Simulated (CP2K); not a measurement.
# CH4NPSi (SMILES N#C[SiH2]P): GFN2-xTB, part 2 of 2

CP2K 2026.2.

## 3. The doublet cation at the same level

molecule.xyz

```xyz
8

N      2.006130    -0.546540     2.068230
C      1.279400    -0.088120     1.311780
Si     0.107160     0.662050     0.066090
P     -1.392610    -0.924070    -0.423960
H      0.958600     1.115910    -1.037640
H     -0.573830     1.774720     0.729860
H     -0.522120    -1.714640    -1.157110
H     -1.862730    -0.279300    -1.557250
```

run.py

```python
import numpy as np
from ase.io import read
from ase.calculators.cp2k import CP2K

atoms = read("molecule.xyz")
atoms.set_cell([13.9, 13.5, 13.6])
atoms.center()
cp2k_input = """
&FORCE_EVAL
   METHOD QUICKSTEP
   &DFT
      CHARGE 1
      MULTIPLICITY 2
      SPIN_POLARIZED T
      ! Quickstep
      &QS
         METHOD XTB
         EPS_DEFAULT 1.0E-10
         &XTB
            GFN_TYPE TBLITE
            &TBLITE
               METHOD GFN2
            &END TBLITE
            CHECK_ATOMIC_CHARGES F
         &END XTB
      &END QS
      ! cluster boundary conditions
      &POISSON
         PERIODIC NONE
         POISSON_SOLVER ANALYTIC
      &END POISSON
      &SCF
         SCF_GUESS ATOMIC
         EPS_SCF 1.0E-06
         MAX_SCF 150
         ADDED_MOS 8
         &DIAGONALIZATION
            ALGORITHM STANDARD
         &END DIAGONALIZATION
         &MIXING
            METHOD DIRECT_P_MIXING
            ALPHA 0.4
         &END MIXING
         &SMEAR ON
            METHOD FERMI_DIRAC
            ELECTRONIC_TEMPERATURE [K] 300
         &END SMEAR
      &END SCF
      &PRINT
         &MOMENTS
            PERIODIC F
            REFERENCE COM
            MAX_MOMENT 1
         &END MOMENTS
         &MO ON
            ENERGIES T
            OCCUPATION_NUMBERS T
            NDIGITS 6
            &EACH
               QS_SCF 0
            &END EACH
            ADD_LAST NUMERIC
         &END MO
         &HIRSHFELD OFF
         &END HIRSHFELD
      &END PRINT
   &END DFT
   ! atoms, cell and kinds
   &SUBSYS
   &END SUBSYS
&END FORCE_EVAL
"""
calculator = CP2K(command="cp2k.psmp -s", label="job", inp=cp2k_input, basis_set=None, basis_set_file=None, potential_file=None, pseudo_potential=None, xc=None, cutoff=None, max_scf=None, charge=None, uks=False,
            force_eval_method=None, print_level="LOW", poisson_solver=None, stress_tensor=False)
atoms.calc = calculator
e = atoms.get_potential_energy()
f = atoms.get_forces()
print(f"energy = {e:.6f} eV")
print("forces (eV/angstrom):")
for s, v in zip(atoms.get_chemical_symbols(), f):
    print(f"{s:2s} {v[0]:10.5f} {v[1]:10.5f} {v[2]:10.5f}")
```

Started as:

```console
$ OMP_NUM_THREADS=1 python run.py
```

The log of the run:

```text
energy = -293.516021 eV
forces (eV/angstrom):
N    -0.33726    0.36820   -0.39280
C     0.34062   -0.79442    0.53535
Si    0.74766    1.54753    0.55181
P    -0.07900   -0.35494   -0.27804
H    -0.07997   -0.16809   -0.20606
H    -0.15922   -0.09117   -0.01182
H    -0.05389   -0.49941   -0.05273
H    -0.37894   -0.00772   -0.14570
```

job.out:

```text
CP2K| version string:                                       CP2K version 2026.2
 CP2K| Input file name                                                   job.inp

 GLOBAL| Basis set file name                                           BASIS_SET
 GLOBAL| Potential file name                                           POTENTIAL
 GLOBAL| Coordinate file name                                      __STD_INPUT__
 GLOBAL| Method name                                                        CP2K
 GLOBAL| Project name                                                        job
 GLOBAL| Run type                                                   ENERGY_FORCE
 GLOBAL| FFT library                                                       FFTW3
 GLOBAL| Diagonalization library                                       ScaLAPACK
 GLOBAL| Global print level                                                  LOW
 GLOBAL| Total number of message passing processes                             1
 GLOBAL| Number of threads for this process                                    1
 GLOBAL| CPU model name            Intel(R) Xeon(R) Platinum 8375C CPU @ 2.90GHz

 GENERATE|  Preliminary Number of Bonds generated:                             0
 GENERATE|  Achieved consistency in connectivity generation.

 *** WARNING in qs_kind_types.F:2330 :: Information provided in the input ***
 *** file regarding BASIS for KIND <N> will be ignored!                   ***

 *** WARNING in qs_kind_types.F:2330 :: Information provided in the input ***
 *** file regarding BASIS for KIND <C> will be ignored!                   ***

 *** WARNING in qs_kind_types.F:2330 :: Information provided in the input ***
 *** file regarding BASIS for KIND <Si> will be ignored!                  ***

 *** WARNING in qs_kind_types.F:2330 :: Information provided in the input ***
 *** file regarding BASIS for KIND <P> will be ignored!                   ***

 *** WARNING in qs_kind_types.F:2330 :: Information provided in the input ***
 *** file regarding BASIS for KIND <H> will be ignored!                   ***

                  #####   #####        #     #   #     #       #
                 #     # #     #      #    ##### #     #   # #####  ####
                 #     # #           #       #   ###   #       #   #    #
                 #     #  #####     #        #   #  #  #   #   #   ######
                 #   # #       #   #         #   #   # #   #   #   #
                 #    #  #     #  #          #   #  #  # # #   #    #   #
                  #### #  #####  #           #   ###   ##  #   #     ###

                                   GFN2-xTB
                                 Version 0.0

 TOTAL NUMBERS AND MAXIMUM NUMBERS

  Total number of            - Atomic kinds:                                   5
                             - Atoms:                                          8
                             - Shell sets:                                    14
                             - Shells:                                        14
                             - Primitive Cartesian functions:                 50
                             - Cartesian basis functions:                     32
                             - Spherical basis functions:                     30

  Maximum angular momentum of the orbital basis functions:                     2

 SCF PARAMETERS         Density guess:                                    ATOMIC
                        --------------------------------------------------------
                        max_scf:                                             150
                        max_scf_history:                                       0
                        max_diis:                                              4
                        --------------------------------------------------------
                        eps_scf:                                        1.00E-06
                        eps_scf_history:                                0.00E+00
                        eps_diis:                                       1.00E-01
                        eps_eigval:                                     1.00E-05
                        --------------------------------------------------------
                        level_shift [a.u.]:                             0.000000
                        added MOs                                        19    8
                        --------------------------------------------------------
                        Mixing method:                           DIRECT_P_MIXING
                        --------------------------------------------------------
                        Smear method:                                FERMI_DIRAC
                        Electronic temperature [K]:                        300.0
                        Electronic temperature [a.u.]:                  9.50E-04
                        Accuracy threshold:                             1.00E-10
                        --------------------------------------------------------
                        No outer SCF

 Extrapolation method: initial_guess

 Spin 1

 Number of electrons:                                                         11
 Number of occupied orbitals:                                                 11
 Number of molecular orbitals:                                                30

 Spin 2

 Number of electrons:                                                         10
 Number of occupied orbitals:                                                 10
 Number of molecular orbitals:                                                18

 Number of orbital functions:                                                 30
 Number of independent orbital functions:                                     30

 SCF WAVEFUNCTION OPTIMIZATION

  Step     Update method      Time    Convergence         Total energy    Change
  ------------------------------------------------------------------------------
     1 TBLite/Diag 0.40E+00    0.0     0.64559192        -3.3470704387 -3.35E+00
     2 TBLite/Diag 0.40E+00    0.0     0.97599974        -3.3879750062 -4.09E-02
     3 TBLite/Diag 0.40E+00    0.0     0.84055306        -9.4065960575 -6.02E+00
     4 TBLite/Diag 0.40E+00    0.0     0.36007673       -10.5617556803 -1.16E+00
     5 TBLite/Diag 0.40E+00    0.0     0.04267323       -10.6702374275 -1.08E-01
     6 TBLite/Diag 0.40E+00    0.0     0.00521509       -10.6767938385 -6.56E-03
     7 TBLite/Diag 0.40E+00    0.0     0.00901498       -10.6951806467 -1.84E-02
     8 TBLite/Diag 0.40E+00    0.0     0.00473970       -10.7043175947 -9.14E-03
     9 TBLite/Diag 0.40E+00    0.0     0.07044345       -10.7661489692 -6.18E-02
    10 TBLite/Diag 0.40E+00    0.0     0.00244695       -10.7661784688 -2.95E-05
    11 TBLite/Diag 0.40E+00    0.0     0.23057547       -10.6838685642  8.23E-02
    12 TBLite/Diag 0.40E+00    0.0     0.00852626       -10.6914107235 -7.54E-03
    13 TBLite/Diag 0.40E+00    0.0     0.00834088       -10.6826692773  8.74E-03
    14 TBLite/Diag 0.40E+00    0.0     0.00724522       -10.6826914109 -2.21E-05
    15 TBLite/Diag 0.40E+00    0.0     0.00724963       -10.6824951124  1.96E-04
    16 TBLite/Diag 0.40E+00    0.0     0.01030558       -10.6720328439  1.05E-02
    17 TBLite/Diag 0.40E+00    0.0     0.00753839       -10.6716015237  4.31E-04
    18 TBLite/Diag 0.40E+00    0.0     0.01386985       -10.6840109288 -1.24E-02
    19 TBLite/Diag 0.40E+00    0.0     0.12356312       -10.7617518714 -7.77E-02
    20 TBLite/Diag 0.40E+00    0.0     0.03419005       -10.7747164794 -1.30E-02
    21 TBLite/Diag 0.40E+00    0.0     0.00911133       -10.7738650920  8.51E-04
    22 TBLite/Diag 0.40E+00    0.0     0.14055442       -10.6895052578  8.44E-02
    23 TBLite/Diag 0.40E+00    0.0     0.21079103       -10.7860499288 -9.65E-02
    24 TBLite/Diag 0.40E+00    0.0     0.00915294       -10.7861546100 -1.05E-04
    25 TBLite/Diag 0.40E+00    0.0     0.00161764       -10.7861432979  1.13E-05
    26 TBLite/Diag 0.40E+00    0.0     0.00066521       -10.7861414389  1.86E-06
    27 TBLite/Diag 0.40E+00    0.0     0.01087624       -10.7859679753  1.73E-04
    28 TBLite/Diag 0.40E+00    0.0     0.01120924       -10.7857816197  1.86E-04
    29 TBLite/Diag 0.40E+00    0.0     0.00899215       -10.7856775203  1.04E-04
    30 TBLite/Diag 0.40E+00    0.0     0.00226703       -10.7856763658  1.15E-06
    31 TBLite/Diag 0.40E+00    0.0     0.00288992       -10.7856162511  6.01E-05
    32 TBLite/Diag 0.40E+00    0.0     0.00213327       -10.7855921261  2.41E-05
    33 TBLite/Diag 0.40E+00    0.0     0.00854715       -10.7857888131 -1.97E-04
    34 TBLite/Diag 0.40E+00    0.0     0.00967631       -10.7859289738 -1.40E-04
    35 TBLite/Diag 0.40E+00    0.0     0.02344389       -10.7862354444 -3.06E-04
    36 TBLite/Diag 0.40E+00    0.0     0.00469737       -10.7862255137  9.93E-06
    37 TBLite/Diag 0.40E+00    0.0     0.00249894       -10.7862084728  1.70E-05
    38 TBLite/Diag 0.40E+00    0.0     0.00321331       -10.7862524754 -4.40E-05
    39 TBLite/Diag 0.40E+00    0.0     0.02859158       -10.7852826227  9.70E-04
    40 TBLite/Diag 0.40E+00    0.0     0.01292393       -10.7862061454 -9.24E-04
    41 TBLite/Diag 0.40E+00    0.0     0.01874538       -10.7863867784 -1.81E-04
    42 TBLite/Diag 0.40E+00    0.0     0.00261006       -10.7864443315 -5.76E-05
    43 TBLite/Diag 0.40E+00    0.0     0.01715065       -10.7863052951  1.39E-04
    44 TBLite/Diag 0.40E+00    0.0     0.00529384       -10.7864702209 -1.65E-04
    45 TBLite/Diag 0.40E+00    0.0     0.00913218       -10.7864706461 -4.25E-07
    46 TBLite/Diag 0.40E+00    0.0     0.00016081       -10.7864693483  1.30E-06
    47 TBLite/Diag 0.40E+00    0.0     0.00499760       -10.7865156034 -4.63E-05
    48 TBLite/Diag 0.40E+00    0.0     0.00055606       -10.7865144482  1.16E-06
    49 TBLite/Diag 0.40E+00    0.0     0.00100952       -10.7865157078 -1.26E-06
    50 TBLite/Diag 0.40E+00    0.0     0.00001589       -10.7865157054  2.45E-09
    51 TBLite/Diag 0.40E+00    0.0     0.00021525       -10.7865157480 -4.26E-08
    52 TBLite/Diag 0.40E+00    0.0     0.00000994       -10.7865157503 -2.30E-09
    53 TBLite/Diag 0.40E+00    0.0     0.00005871       -10.7865157588 -8.51E-09
    54 TBLite/Diag 0.40E+00    0.0     0.00000536       -10.7865157588  5.97E-12
    55 TBLite/Diag 0.40E+00    0.0     0.00001238       -10.7865157587  1.62E-10
    56 TBLite/Diag 0.40E+00    0.0     0.00000636       -10.7865157588 -1.58E-10
    57 TBLite/Diag 0.40E+00    0.0     0.00000289       -10.7865157588 -1.69E-11
    58 TBLite/Diag 0.40E+00    0.0     0.00000027       -10.7865157588  1.67E-13

  *** SCF run converged in    58 steps ***

  Core Hamiltonian energy:                                    -11.07117225572204
  Repulsive potential energy:                                   0.16238616044075
  Electrostatic energy:                                         0.13081067208484
  Self-consistent dispersion energy:                           -0.00427999603478
  Non-self consistent dispersion energy:                        0.00000366174721
  Correction for halogen bonding:                               0.00000000000000
  Electronic entropic energy:                                  -0.00011646756921
  Fermi energy:                                                -0.60514219901273

  Total energy:                                               -10.78651575883630
  Total energy (extrapolated to T->0):                        -10.78645752505169

 TB_DIPOLE| Dipole type                                             non-periodic
 TB_DIPOLE| Ref. Point [Bohr]      13.02620390      12.32059886      13.01208659
 TB_DIPOLE| Moment [a.u.]          -0.90877633       0.45107268      -1.27777222
 TB_DIPOLE| Moment [Debye]         -2.30987880       1.14651228      -3.24777271
 TB_DIPOLE| Derivative [a.u.]       0.00000000       0.00000000       0.00000000

 MO| ALPHA EIGENVALUES AND OCCUPATION NUMBERS
 MO|
 MO|  Index      Eigenvalue [a.u.]        Eigenvalue [eV]             Occupation
 MO|      1              -0.981739             -26.714484               1.000000
 MO|      2              -0.867172             -23.596943               1.000000
 MO|      3              -0.840536             -22.872148               1.000000
[... 26 lines of this table left out ...]
 MO|     30               0.919613              25.023929               0.000000
 MO| Sum:                                                              10.999883
 MO| E(Fermi):           -0.605142 a.u.        -16.466757 eV

 MO| BETA EIGENVALUES AND OCCUPATION NUMBERS
 MO|
 MO|  Index      Eigenvalue [a.u.]        Eigenvalue [eV]             Occupation
 MO|      1              -0.973820             -26.498983               1.000000
 MO|      2              -0.853090             -23.213772               1.000000
 MO|      3              -0.834654             -22.712078               1.000000
[... 14 lines of this table left out ...]
 MO|     18              -0.330249              -8.986528               0.000000
 MO| Sum:                                                              10.000117
 MO| E(Fermi):           -0.605142 a.u.        -16.466757 eV

 ENERGY| Total FORCE_EVAL ( QS ) energy [hartree]            -10.786515758836297

 -------------------------------------------------------------------------------
 -                                                                             -
 -                                T I M I N G                                  -
 -                                                                             -
 -------------------------------------------------------------------------------
 SUBROUTINE                       CALLS  ASD         SELF TIME        TOTAL TIME
                                MAXIMUM       AVERAGE  MAXIMUM  AVERAGE  MAXIMUM
 CP2K                                 1  1.0    0.068    0.068    0.304    0.304
 qs_forces                            1  2.0    0.000    0.000    0.224    0.224
 qs_energies                          1  3.0    0.000    0.000    0.221    0.221
 scf_env_do_scf                       1  4.0    0.000    0.000    0.214    0.214
 scf_env_do_scf_inner_loop           58  5.0    0.017    0.017    0.214    0.214
 qs_scf_new_mos                      58  6.0    0.001    0.001    0.163    0.163
 cp_dbcsr_plus_fm_fm_t              120  8.0    0.001    0.001    0.078    0.078
 calculate_dm_sparse                118  7.0    0.001    0.001    0.078    0.078
 dbcsr_multiply_generic             120  9.0    0.003    0.003    0.058    0.058
 copy_dbcsr_to_fm                   232  7.5    0.002    0.002    0.037    0.037
 eigensolver                        117  7.0    0.003    0.003    0.034    0.034
 dbcsr_complete_redistribute        471  9.2    0.014    0.014    0.033    0.033
 make_m2s                           240 10.0    0.002    0.002    0.033    0.033
 qs_diis_b_step                      57  7.0    0.001    0.001    0.029    0.029
 cp_fm_syevd                        117  8.0    0.000    0.000    0.026    0.026
 -------------------------------------------------------------------------------

 -------------------------------------------------------------------------------
```

It took 1.7 s on 1 thread of Intel Xeon Platinum 8375C at 2.90GHz (Ice Lake), shared host; peak memory 0.19 GiB.

## 4. Summary of results

This closing draws on all 2 parts.

At GFN2-xTB:

| quantity | value |
| --- | --- |
| singlet CH4NPSi: total energy | -11.28792 Eh |
| singlet CH4NPSi: dipole moment (from atomic charges alone) | 2.49 D |
| singlet CH4NPSi: HOMO energy | -10.94 eV |
| singlet CH4NPSi: LUMO energy | -7.10 eV |
| singlet CH4NPSi: HOMO–LUMO gap | 3.84 eV |
| doublet cation: total energy | -10.78652 Eh |
| doublet cation: HOMO energy (highest over α and β) | -16.58 eV |
| doublet cation: LUMO energy (lowest over α and β) | -16.35 eV |
| vertical ionisation energy (to the doublet cation) | 13.644 eV |

What this shows: Removing an electron at fixed nuclei costs 13.64 eV (315 kcal/mol). No empirical shift is applied, and without it xTB methods put this difference several eV too high. The dipole (singlet CH4NPSi) comes from point charges on the atoms alone, without atomic dipoles, so it is partial.
